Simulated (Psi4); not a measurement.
# doublet GaSiH4F+ at 5 levels

Wanted: a comparison of 5 runs (U-r2SCAN/def2-SVP, U-revPBE/def2-SVP, UBHLYP/def2-SVP, UBLYP/def2-SVP, UTPSS/def2-SVP) of doublet GaSiH4F+. 

Program for the calculation: Psi4 1.11.

## 1. The structure to begin with

GaSiH4F+ has 7 atoms, charge +1, and is taken as a doublet. As SMILES of the parent species, `[F][GaH][SiH3]`. The shape is that of a PBE0-D4/def2-TZVP optimisation. That shape belongs to the parent species and isn't relaxed for this state.

Bond lengths: F1–Ga2 1.766 Å, Ga2–Si3 2.406 Å, Ga2–H4 1.565 Å, Si3–H5 1.487 Å, Si3–H6 1.487 Å, Si3–H7 1.487 Å. Angles: F1–Ga2–Si3 112.7°, F1–Ga2–H4 112.3°, Si3–Ga2–H4 135.0°, Ga2–Si3–H5 109.4°, Ga2–Si3–H6 111.2°, Ga2–Si3–H7 109.6°, H5–Si3–H6 108.8°, H5–Si3–H7 108.9°, H6–Si3–H7 108.9°.

## 2. The energy at U-r2SCAN/def2-SVP (run 1)

job.inp reads:

```
memory 1.6 GB

molecule {
  1 2
  F      0.43766057    -4.06687959     2.53639040
  Ga     0.03609377    -0.75589045     2.41752663
  Si    -0.05612487     0.85188854    -1.83454612
  H     -0.18311446     0.44484153     5.11114225
  H     -2.26030142    -0.23753857    -3.19666071
  H     -0.27287645     3.65359649    -1.85760078
  H      2.29866286     0.10979309    -3.17625167
  units bohr
  symmetry c1
  no_reorient
  no_com
}

set {
  basis                def2-SVP
  reference            uks
  puream               true
  e_convergence        1e-09
  d_convergence        1e-08
  scf_type             pk
  dft_radial_points    99
  dft_spherical_points 590
  maxiter              100
}

e, wfn = energy("r2scan", return_wfn=True)
oeprop(wfn, "QUADRUPOLE", "WIBERG_LOWDIN_INDICES", "DIPOLE", title="R2SCAN")
print_variables()
```

On the command line:

```console
$ psi4 -n 1 job.inp job.out
```

job.out:

```text
[...]
  Running in c1 symmetry.
[...]
  Nuclear repulsion =  246.997178774620238
[...]
  Multiplicity = 2
[...]
  Nalpha       = 29
  Nbeta        = 28
[...]
    Number of basis functions: 84
[...]
   @UKS iter   1: -2314.05337871709116   -1.43682e+00   3.00054e-02 ADIIS/DIIS
[...]
   @UKS iter  17: -2315.75705361786686   -3.18323e-12   5.31276e-09 DIIS
[...]
   @S^2 Observed:                7.598870201E-01
[...]
    Orbital Energies [Eh]
    ---------------------
    Alpha Occupied:
       1A   -372.233854     2A    -66.065304     3A    -46.006257
       4A    -40.740984     5A    -40.738947     6A    -40.737510
       7A    -24.686657     8A     -5.726379     9A     -5.459179
      10A     -3.997210    11A     -3.991527    12A     -3.987634
      13A     -3.809188    14A     -3.801189    15A     -3.801083
      16A     -1.295496    17A     -1.041713    18A     -1.037990
      19A     -1.035061    20A     -1.034333    21A     -1.027794
      22A     -0.756303    23A     -0.667177    24A     -0.594146
      25A     -0.570733    26A     -0.563816    27A     -0.548800
      28A     -0.545312    29A     -0.525787
    Alpha Virtual:
[...]
  @UKS Final Energy: -2315.75705361786686
   => Energetics <=
    Nuclear Repulsion Energy =            246.9971787746202381
    One-Electron Energy =               -3704.9121473420400434
    Two-Electron Energy =                1249.6879786637657617
    DFT Exchange-Correlation Energy =    -107.5300637142130142
    Empirical Dispersion Energy =           0.0000000000000000
    VV10 Nonlocal Energy =                  0.0000000000000000
    Total Energy =                      -2315.7570536178668590
[...]
 Multipole Moments:
 ------------------------------------------------------------------------------------
     Multipole            Electronic (a.u.)      Nuclear  (a.u.)        Total (a.u.)
 ------------------------------------------------------------------------------------
 L = 1.  Multiply by 2.5417464519 to convert [e a0] to [Debye]
 Dipole X            :         -3.9553868            3.8544744           -0.1009124
 Dipole Y            :         44.8464792          -44.1373882            0.7090910
 Dipole Z            :        -68.2856125           68.9678225            0.6822101
 Magnitude           :                                                    0.9891430
 L = 2.  Multiply by 1.3450342976 to convert [e a0^2] to [Debye ang]
 Quadrupole XX       :        -34.7769696           12.3092125          -22.4677572
 Quadrupole XY       :         18.3376339          -17.8235077            0.5141261
[...]
```

Run time: 37 s. Hardware: 1 thread of Intel Xeon 6975P-C (Granite Rapids), shared host; peak memory 0.9 GiB.

## 3. Energy and gradient at U-revPBE/def2-SVP (run 2)

job.py reads:

```python
import psi4

psi4.set_memory('1600 MB')
psi4.set_num_threads(1)
psi4.set_output_file('output.dat', False)

molecule = psi4.geometry("""
1 2
F      0.231600    -2.152100     1.342200
Ga     0.019100    -0.400000     1.279300
Si    -0.029700     0.450800    -0.970800
H     -0.096900     0.235400     2.704700
H     -1.196100    -0.125700    -1.691600
H     -0.144400     1.933400    -0.983000
H      1.216400     0.058100    -1.680800
units angstrom
symmetry c1
""")

psi4.set_options({
    'basis': 'def2-SVP',
    'reference': 'uks',
    'puream': True,
    'e_convergence': 1e-09,
    'd_convergence': 1e-08,
    'scf_type': 'pk',
    'dft_radial_points': 99,
    'dft_spherical_points': 590,
    'maxiter': 100,
})

energy_value, wavefunction = psi4.gradient('REVPBE', return_wfn=True)
psi4.oeprop(wavefunction, 'QUADRUPOLE', 'MULLIKEN_CHARGES', 'WIBERG_LOWDIN_INDICES')
print('gradient / Eh bohr^-1')
print(energy_value.np.round(6))
print(f'energy = {wavefunction.energy():.10f} Eh')
```

On the command line:

```console
$ python job.py
```

output.dat, cut to the lines that bear on the results:

```text
[...]
  Running in c1 symmetry.
[...]
  Nuclear repulsion =  246.997178545031261
[...]
  Multiplicity = 2
[...]
  Nalpha       = 29
  Nbeta        = 28
[...]
    Number of basis functions: 84
[...]
   @UKS iter   1: -2313.76558901693352   -1.21961e+00   3.08358e-02 ADIIS/DIIS
[...]
   @UKS iter  16: -2315.60751843815524   -2.27374e-12   6.94117e-09 DIIS
[...]
   @S^2 Observed:                7.541245533E-01
[...]
  @UKS Final Energy: -2315.60751843815524
   => Energetics <=
    Nuclear Repulsion Energy =            246.9971785450312609
    One-Electron Energy =               -3704.4149545162408685
    Two-Electron Energy =                1249.1430108919439590
    DFT Exchange-Correlation Energy =    -107.3327533588892777
    Empirical Dispersion Energy =           0.0000000000000000
    VV10 Nonlocal Energy =                  0.0000000000000000
    Total Energy =                      -2315.6075184381552390
[...]
  -Total Gradient:
     Atom            X                  Y                   Z
    ------   -----------------  -----------------  -----------------
       1        0.000041220836    -0.001413350833     0.004819009521
       2       -0.002048515425     0.021101766251    -0.018851957713
       3        0.001255893915    -0.019690412872     0.045235231998
       4        0.001441997871    -0.010419742506    -0.006387321428
       5        0.008066666139     0.008592807397    -0.006903019601
       6        0.000472549109    -0.005545525970    -0.011062749468
       7       -0.009214043320     0.007243946394    -0.006934048986
[...]
 Multipole Moments:
 ------------------------------------------------------------------------------------
     Multipole            Electronic (a.u.)      Nuclear  (a.u.)        Total (a.u.)
 ------------------------------------------------------------------------------------
[...]
  Mulliken Charges: (a.u.)
   Center  Symbol    Alpha    Beta     Spin     Total
       1     F     4.69444  4.51653  0.17790 -0.21097
       2    GA    15.25089 15.10655  0.14434  0.64256
       3    SI     7.04157  6.70475  0.33681  0.25368
       4     H     0.57618  0.30289  0.27329  0.12092
       5     H     0.47848  0.45449  0.02399  0.06702
       6     H     0.48034  0.46053  0.01981  0.05913
       7     H     0.47810  0.45425  0.02385  0.06766
   Total alpha = 29.00000, Total beta = 28.00000, Total charge =  1.00000
  Wiberg Bond Indices using Orthogonal Lowdin Orbitals:
[...]
```

Standard output:

```text
gradient / Eh bohr^-1
[[ 4.1000e-05 -1.4130e-03  4.8190e-03]
 [-2.0490e-03  2.1102e-02 -1.8852e-02]
 [ 1.2560e-03 -1.9690e-02  4.5235e-02]
 [ 1.4420e-03 -1.0420e-02 -6.3870e-03]
 [ 8.0670e-03  8.5930e-03 -6.9030e-03]
 [ 4.7300e-04 -5.5460e-03 -1.1063e-02]
 [-9.2140e-03  7.2440e-03 -6.9340e-03]]
energy = -2315.6075184382 Eh
```

It took 20 s on 1 thread of Intel Xeon 6975P-C (Granite Rapids), shared host; peak memory 1 GiB.

Run 3 isn't shown in full; the table further down has it.

## 4. The energy at UBLYP/def2-SVP (run 4)

fgah4si.dat reads:

```
memory 1600 MB

molecule m {
  1 2
  F      0.43766057    -4.06687959     2.53639040
  Ga     0.03609377    -0.75589045     2.41752663
  Si    -0.05612487     0.85188854    -1.83454612
  H     -0.18311446     0.44484153     5.11114225
  H     -2.26030142    -0.23753857    -3.19666071
  H     -0.27287645     3.65359649    -1.85760078
  H      2.29866286     0.10979309    -3.17625167
  units au
  symmetry c1
}

set basis def2-SVP
set reference uks
set puream true
set e_convergence 1e-09
set d_convergence 1e-08
set scf_type pk
set dft_radial_points 99
set dft_spherical_points 590
set maxiter 100

energy("blyp")
print_variables()
```

On the command line:

```console
$ psi4 -i fgah4si.dat -o fgah4si.out -n 1
```

fgah4si.out:

```text
[...]
  Running in c1 symmetry.
[...]
  Nuclear repulsion =  246.997178774620238
[...]
  Multiplicity = 2
[...]
  Nalpha       = 29
  Nbeta        = 28
[...]
    Number of basis functions: 84
[...]
   @UKS iter   1: -2314.09991126640580   -1.29390e+00   3.06525e-02 DIIS/ADIIS
[...]
   @UKS iter  17: -2315.89297288450234   -2.72848e-12   2.24864e-09 DIIS
[...]
   @S^2 Observed:                7.543683189E-01
[...]
    Orbital Energies [Eh]
    ---------------------
    Alpha Occupied:
       1A   -371.301706     2A    -65.712964     3A    -45.618609
       4A    -40.485972     5A    -40.483796     6A    -40.482477
       7A    -24.491716     8A     -5.540603     9A     -5.305654
      10A     -3.876350    11A     -3.870976    12A     -3.867682
      13A     -3.732639    14A     -3.725080    15A     -3.724979
      16A     -1.232827    17A     -1.013994    18A     -1.010656
      19A     -1.007916    20A     -1.007633    21A     -1.000178
      22A     -0.725294    23A     -0.646713    24A     -0.573541
      25A     -0.550809    26A     -0.544765    27A     -0.528346
      28A     -0.525216    29A     -0.502315
    Alpha Virtual:
[...]
  @UKS Final Energy: -2315.89297288450234
   => Energetics <=
    Nuclear Repulsion Energy =            246.9971787746202381
    One-Electron Energy =               -3704.1296923235772738
    Two-Electron Energy =                1248.8426403225746526
    DFT Exchange-Correlation Energy =    -107.6030996581203283
    Empirical Dispersion Energy =           0.0000000000000000
    VV10 Nonlocal Energy =                  0.0000000000000000
    Total Energy =                      -2315.8929728845023419
[...]
 Multipole Moments:
 ------------------------------------------------------------------------------------
     Multipole            Electronic (a.u.)      Nuclear  (a.u.)        Total (a.u.)
 ------------------------------------------------------------------------------------
 L = 1.  Multiply by 2.5417464519 to convert [e a0] to [Debye]
 Dipole X            :          0.2446447           -0.4068427           -0.1621980
 Dipole Y            :         -3.5136945            4.9629024            1.4492079
 Dipole Z            :          7.9531299           -8.5775385           -0.6244086
 Magnitude           :                                                    1.5863158
[...]
```

It took 15 s on 1 thread of Intel Xeon 6975P-C (Granite Rapids), shared host; peak memory 1 GiB.

## 5. Energy and gradient at UTPSS/def2-SVP (run 5)

job.dat reads:

```
memory 1.6 GB

molecule mol {
  1 2
  F
  Ga 1 1.76606
  Si 2 2.406074 1 112.74047
  H 2 1.564914 1 112.29019 3 179.86453
  H 3 1.487412 2 109.39254 4 -117.29049
  H 3 1.48708 5 108.78138 2 -121.6556
  H 3 1.48697 6 108.90609 5 118.52527
  symmetry c1
}

set basis def2-SVP
set reference uks
set puream true
set e_convergence 1e-09
set d_convergence 1e-08
set scf_type pk
set dft_radial_points 99
set dft_spherical_points 590
set maxiter 100

e, wfn = gradient('tpss', return_wfn=True)
oeprop(wfn, 'QUADRUPOLE', 'MAYER_INDICES', 'LOWDIN_CHARGES')
```

On the command line:

```console
$ psi4 -n 1 job.dat job.out
```

job.out, cut to the lines that bear on the results:

```text
[...]
  Running in c1 symmetry.
[...]
  Nuclear repulsion =  246.997160767148955
[...]
  Multiplicity = 2
[...]
  Nalpha       = 29
  Nbeta        = 28
[...]
    Number of basis functions: 84
[...]
   @UKS iter   1: -2314.09059267378188   -1.29607e+00   3.05339e-02 ADIIS/DIIS
[...]
   @UKS iter  15: -2315.87316626862730   -2.81943e-11   8.32382e-09 DIIS
[...]
   @S^2 Observed:                7.565814430E-01
[...]
  @UKS Final Energy: -2315.87316626862730
   => Energetics <=
    Nuclear Repulsion Energy =            246.9971607671489551
    One-Electron Energy =               -3704.2375439247771283
    Two-Electron Energy =                1248.9739579767128816
    DFT Exchange-Correlation Energy =    -107.6067410877122228
    Empirical Dispersion Energy =           0.0000000000000000
    VV10 Nonlocal Energy =                  0.0000000000000000
    Total Energy =                      -2315.8731662686273012
[...]
  -Total Gradient:
     Atom            X                  Y                   Z
    ------   -----------------  -----------------  -----------------
       1        0.000012143750     0.004825416242    -0.009396259687
       2       -0.000070425681    -0.018172950064     0.028077662252
       3       -0.000000564404     0.048553893079    -0.023026325387
       4       -0.000007489127    -0.004422583312    -0.009474344727
       5       -0.004700599215    -0.009792836739     0.006628387762
       6        0.000254787204    -0.011513007201     0.000088388882
       7        0.004514886253    -0.009554777350     0.007004218437
[...]
 Multipole Moments:
 ------------------------------------------------------------------------------------
     Multipole            Electronic (a.u.)      Nuclear  (a.u.)        Total (a.u.)
 ------------------------------------------------------------------------------------
[...]
```

It took 45 s on 1 thread of Intel Xeon 6975P-C (Granite Rapids), shared host; peak memory 0.9 GiB.

## 6. All runs side by side

```csv
run,level,task,energy (Eh),HOMO energy (eV),LUMO energy (eV),⟨S²⟩,wall time
1,U-r2SCAN/def2-SVP,energy,-2315.757054,-14.31,-12.88,0.760,37 s
2,U-revPBE/def2-SVP,gradient,-2315.607518,-13.80,-12.85,0.754,20 s
3,UBHLYP/def2-SVP,gradient,-2315.759860,-16.54,-11.55,0.768,20 s
4,UBLYP/def2-SVP,energy,-2315.892973,-13.67,-12.78,0.754,15 s
5,UTPSS/def2-SVP,gradient,-2315.873166,-14.06,-12.92,0.757,45 s
```

## 7. What came out

| quantity | value |
| --- | --- |
| run 5: total energy | -2315.87317 Eh |
| run 5: HOMO energy (highest over α and β) | -14.06 eV |
| run 5: LUMO energy (lowest over α and β) | -12.92 eV |
| run 5: ⟨S²⟩ | 0.757 |
| run 5: largest force on an atom | 2.763 eV/Å |

Totals of different functionals can't be ranked against each other. All runs together took 2.3 min, the longest 45 s.
